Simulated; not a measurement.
This script makes the interaction energy of a dimer with the counterpoise correction of CH3BO, SMILES B1CO1 with the Python package of the program (0.2.0).

Script `dimer.py`:
```python
"""Interaction energy of two CH3BO molecules, with the counterpoise correction."""

import dft as az

params = {
    "basis_set": "def2-SVPD",
    "functional": "pbe0",
}

FIRST = [
    ("B", (-0.6535, -0.3693, -0.5656)),
    ("C", (0.5117, 0.2123, 0.2563)),
    ("O", (-0.5602, 1.0568, -0.0313)),
    ("H", (-1.2686, -1.3037, -0.6457)),
    ("H", (1.4278, 0.4668, -0.3391)),
    ("H", (0.5429, -0.0627, 1.3253)),
]
SECOND = [
    ("B", (3.2487, 2.9865, -1.622)),
    ("C", (1.8217, 3.2367, -1.0999)),
    ("O", (2.0226, 2.1304, -1.925)),
    ("H", (4.3122, 3.0112, -1.2668)),
    ("H", (1.2675, 4.0621, -1.6195)),
    ("H", (1.6228, 2.9394, -0.0552)),
]

def energy(atoms, ghosts=()):
    molecule = az.Crystal.molecule()
    for symbol, xyz in atoms:
        molecule = molecule.atom(symbol, xyz)
    calc = (
        molecule.calculation()
        .basis(gaussian=params["basis_set"])
        .functional(params["functional"])
    )
    deck = calc.input()
    if ghosts:
        deck = deck.set(az.key.basis.gaussian.ghost_atoms, [{"symbol": s, "position_ang": list(xyz)} for s, xyz in ghosts])
    return az.Session.from_dict(deck).plan().execute().report["free_energy_ev"]

# monomers in their own basis and in the basis of the dimer
both = energy(FIRST + SECOND)
alone = energy(FIRST) + energy(SECOND)
ghosted = energy(FIRST, SECOND) + energy(SECOND, FIRST)
print(f"dimer {both:.6f} eV")
print(f"interaction, uncorrected   {(both - alone):8.3f} eV")
print(f"interaction, counterpoise  {(both - ghosted):8.3f} eV")
print(f"basis-set superposition    {(alone - ghosted):8.3f} eV")
```

How large is the interaction at this pose, and how much of it is basis-set superposition?

Uncorrected it is -0.078 eV, with the counterpoise correction -0.049 eV; the difference, 0.03 eV, is the superposition error.

The output:

`python dimer.py` gives:
```text
dimer -7600.483568 eV
interaction, uncorrected     -0.078 eV
interaction, counterpoise    -0.049 eV
basis-set superposition       0.029 eV
```

Caveats:
- Total energies depend on the basis set; only differences at equal settings carry meaning.
- The dimer is a generated trial pose of unrelaxed monomers, not a minimum, so the figure is no binding energy, and the basis set is small.
- This level lacks the dispersion part of the attraction (electrostatics and induction are there), which can decide the sign where the interaction is weak.
- Timing: 18 s on 1 thread of Arm Neoverse V2 (shared host), peak memory 0.35 GiB.

(Lines on the test bed's own set-up are left out of the output.)
